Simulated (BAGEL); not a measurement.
# C2H6Be (BeMe2): HF/3-21G (density fitting with qzvpp-jkfit)

What is the energy change on altering one bond length of C2H6Be (BeMe2) at HF/3-21G (density fitting with qzvpp-jkfit)? 

Program for the calculation: BAGEL 1.2.2.

9 further runs of the same task are left out: 9 set aside as unsound or not needed. Runs told in other sessions of the task aren't counted.

## (1) The system as given

The species is C2H6Be (9 atoms), meant as a singlet with charge 0. As SMILES, `[CH3][Be][CH3]`. Geometry: a GFN2-xTB relaxation, a rough one for these elements and not checked as a minimum.

Bond lengths: Be1–C2 1.725 Å, Be1–C6 1.726 Å, C2–H3 1.090 Å, C2–H4 1.091 Å, C2–H5 1.091 Å, C6–H7 1.091 Å, C6–H8 1.091 Å, C6–H9 1.091 Å. Some angles: C2–Be1–C6 178.8°, Be1–C2–H3 114.4°, Be1–C2–H4 114.2°, Be1–C2–H5 113.7°, Be1–C6–H7 113.9°, Be1–C6–H8 113.8°, Be1–C6–H9 114.4°, H3–C2–H4 104.5°, H3–C2–H5 104.5°, H4–C2–H5 104.5°.

## (2) A single-point energy at HF/3-21G (density fitting with qzvpp-jkfit)

The input, job.json:

```json
{ "bagel" : [

{
  "title" : "molecule",
  "basis" : "3-21g",
  "df_basis" : "qzvpp-jkfit",
  "angstrom" : "true",
  "geometry" : [
    { "atom" : "Be", "xyz" : [    0.008510,    0.018740,    0.000650 ] },
    { "atom" : "C", "xyz" : [   -0.002660,   -0.011300,    1.725210 ] },
    { "atom" : "H", "xyz" : [   -0.430930,    0.877970,    2.187650 ] },
    { "atom" : "H", "xyz" : [    0.985420,   -0.104880,    2.177250 ] },
    { "atom" : "H", "xyz" : [   -0.573860,   -0.840100,    2.144860 ] },
    { "atom" : "C", "xyz" : [    0.004860,    0.017210,   -1.725380 ] },
    { "atom" : "H", "xyz" : [   -0.992910,    0.014990,   -2.165590 ] },
    { "atom" : "H", "xyz" : [    0.500080,   -0.848640,   -2.166390 ] },
    { "atom" : "H", "xyz" : [    0.501490,    0.876000,   -2.178250 ] }
  ]
},
{
  "title" : "hf"
},
{
  "title" : "print",
  "file" : "orbitals.molden",
  "orbitals" : "true"
}

]}
```

The run is started by

```
BAGEL_NUM_THREADS=1 BAGEL job.json > job.out
```

The log of the run:

```text
* using 1 threads per process

  ===============================================================
  ===============================================================

  *** Geometry ***

  { "atom" : "Be", "xyz" : [      0.016082,      0.035413,      0.001228 ] },
  { "atom" : "C", "xyz" : [     -0.005027,     -0.021354,      3.260174 ] },
  { "atom" : "H", "xyz" : [     -0.814340,      1.659123,      4.134059 ] },
  { "atom" : "H", "xyz" : [      1.862174,     -0.198194,      4.114406 ] },
  { "atom" : "H", "xyz" : [     -1.084438,     -1.587559,      4.053198 ] },
  { "atom" : "C", "xyz" : [      0.009184,      0.032522,     -3.260496 ] },
  { "atom" : "H", "xyz" : [     -1.876328,      0.028327,     -4.092372 ] },
  { "atom" : "H", "xyz" : [      0.945014,     -1.603697,     -4.093884 ] },
  { "atom" : "H", "xyz" : [      0.947679,      1.655400,     -4.116296 ] },

  Number of auxiliary basis functions:      309

  Since a DF basis is specified, we compute 2- and 3-index integrals:
    o Being stored without compression. Storage requirement is 0.004 GB

  Number of basis functions:       39
  Number of electrons      :       22

    * METHOD: MOLECULE                             0.05

  *** RHF ***

  === Nuclear Repulsion ===
    50.6555361719

      * DIIS with orbital gradients will be used.

  === RHF iteration (3-21g) ===
      0        -93.28018010          0.02579753           0.01
      1        -93.34545524          0.00809652           0.00
      2        -93.35419781          0.00176843           0.00
      3        -93.35470853          0.00013277           0.00
      4        -93.35471687          0.00001684           0.00
      5        -93.35471697          0.00000400           0.00
      6        -93.35471697          0.00000041           0.00
      7        -93.35471697          0.00000013           0.00
      8        -93.35471697          0.00000003           0.00
      9        -93.35471697          0.00000000           0.00
    * SCF iteration converged.

    * Permanent dipole moment:
           (   -0.004293,    -0.008253,    -0.001356) a.u.

    * METHOD: HF                                   0.09

    * METHOD: PRINT                                0.00

  ===============================================================
```

It took 0.3 s on 1 thread of Arm Neoverse V2, shared host.

## (3) The distorted shape, same level

The input, job.json:

```json
{ "bagel": [

{
  "title": "molecule",
  "basis": "3-21g",
  "df_basis": "qzvpp-jkfit",
  "angstrom": true,
  "geometry": [
    { "atom": "Be", "xyz": [    0.014095,    0.033760,   -0.861643 ] },
    { "atom": "C", "xyz": [   -0.002660,   -0.011300,    1.725210 ] },
    { "atom": "H", "xyz": [   -0.430930,    0.877970,    2.187650 ] },
    { "atom": "H", "xyz": [    0.985420,   -0.104880,    2.177250 ] },
    { "atom": "H", "xyz": [   -0.573860,   -0.840100,    2.144860 ] },
    { "atom": "C", "xyz": [    0.010445,    0.032230,   -2.587673 ] },
    { "atom": "H", "xyz": [   -0.987325,    0.030010,   -3.027883 ] },
    { "atom": "H", "xyz": [    0.505665,   -0.833620,   -3.028683 ] },
    { "atom": "H", "xyz": [    0.507075,    0.891020,   -3.040543 ] }
  ]
},
{
  "title": "hf"
},
{
  "title": "print",
  "file": "orbitals.molden",
  "orbitals": true
}

]}
```

The run is started by

```
BAGEL_NUM_THREADS=1 BAGEL job.json > job.out
```

The log of the run:

```text
* using 1 threads per process

  ===============================================================
  ===============================================================

  *** Geometry ***

  { "atom" : "Be", "xyz" : [      0.026636,      0.063797,     -1.628269 ] },
  { "atom" : "C", "xyz" : [     -0.005027,     -0.021354,      3.260174 ] },
  { "atom" : "H", "xyz" : [     -0.814340,      1.659123,      4.134059 ] },
  { "atom" : "H", "xyz" : [      1.862174,     -0.198194,      4.114406 ] },
  { "atom" : "H", "xyz" : [     -1.084438,     -1.587559,      4.053198 ] },
  { "atom" : "C", "xyz" : [      0.019738,      0.060906,     -4.889993 ] },
  { "atom" : "H", "xyz" : [     -1.865774,      0.056711,     -5.721870 ] },
  { "atom" : "H", "xyz" : [      0.955568,     -1.575313,     -5.723381 ] },
  { "atom" : "H", "xyz" : [      0.958233,      1.683784,     -5.745794 ] },

  Number of auxiliary basis functions:      309

  Since a DF basis is specified, we compute 2- and 3-index integrals:
    o Being stored without compression. Storage requirement is 0.004 GB

  Number of basis functions:       39
  Number of electrons      :       22

    * METHOD: MOLECULE                             0.05

  *** RHF ***

  === Nuclear Repulsion ===
    45.4468324213

      * DIIS with orbital gradients will be used.

  === RHF iteration (3-21g) ===
      0        -93.16555830          0.02660702           0.01
      1        -93.24436917          0.01082239           0.00
      2        -93.26001200          0.00242965           0.00
      3        -93.26142655          0.00057420           0.00
      4        -93.26150738          0.00019170           0.00
      5        -93.26152129          0.00004060           0.00
      6        -93.26152188          0.00001043           0.00
      7        -93.26152193          0.00000083           0.01
      8        -93.26152193          0.00000019           0.00
      9        -93.26152193          0.00000006           0.00
     10        -93.26152193          0.00000002           0.00
     11        -93.26152193          0.00000000           0.00
    * SCF iteration converged.

    * Permanent dipole moment:
           (   -0.006041,    -0.014237,     0.598605) a.u.

    * METHOD: HF                                   0.10

    * METHOD: PRINT                                0.00

  ===============================================================
```

Wall time 0.32 s (1 thread of Arm Neoverse V2, shared host).

## (4) Summary of results

At HF/3-21G (density fitting with qzvpp-jkfit):

| quantity | value |
| --- | --- |
| first shape: total energy | -93.35472 Eh |
| first shape: dipole moment | 0.02 D |
| first shape: HOMO energy | -11.26 eV |
| first shape: LUMO energy | 3.63 eV |
| first shape: HOMO–LUMO gap | 14.89 eV |
| distorted shape: total energy | -93.26152 Eh |
| distorted shape: dipole moment | 1.52 D |
| distorted shape: HOMO energy | -8.79 eV |
| distorted shape: LUMO energy | 2.76 eV |
| distorted shape: HOMO–LUMO gap | 11.55 eV |
| energy change with the Be1–C2 bond stretched from 1.725 to 2.587 Å | 2.536 eV |

**Reading.** With the Be1–C2 bond stretched from 1.725 to 2.587 Å the energy rises by 2.54 eV (245 kJ/mol). The first shape isn't relaxed at this level, so the change isn't measured from a minimum.
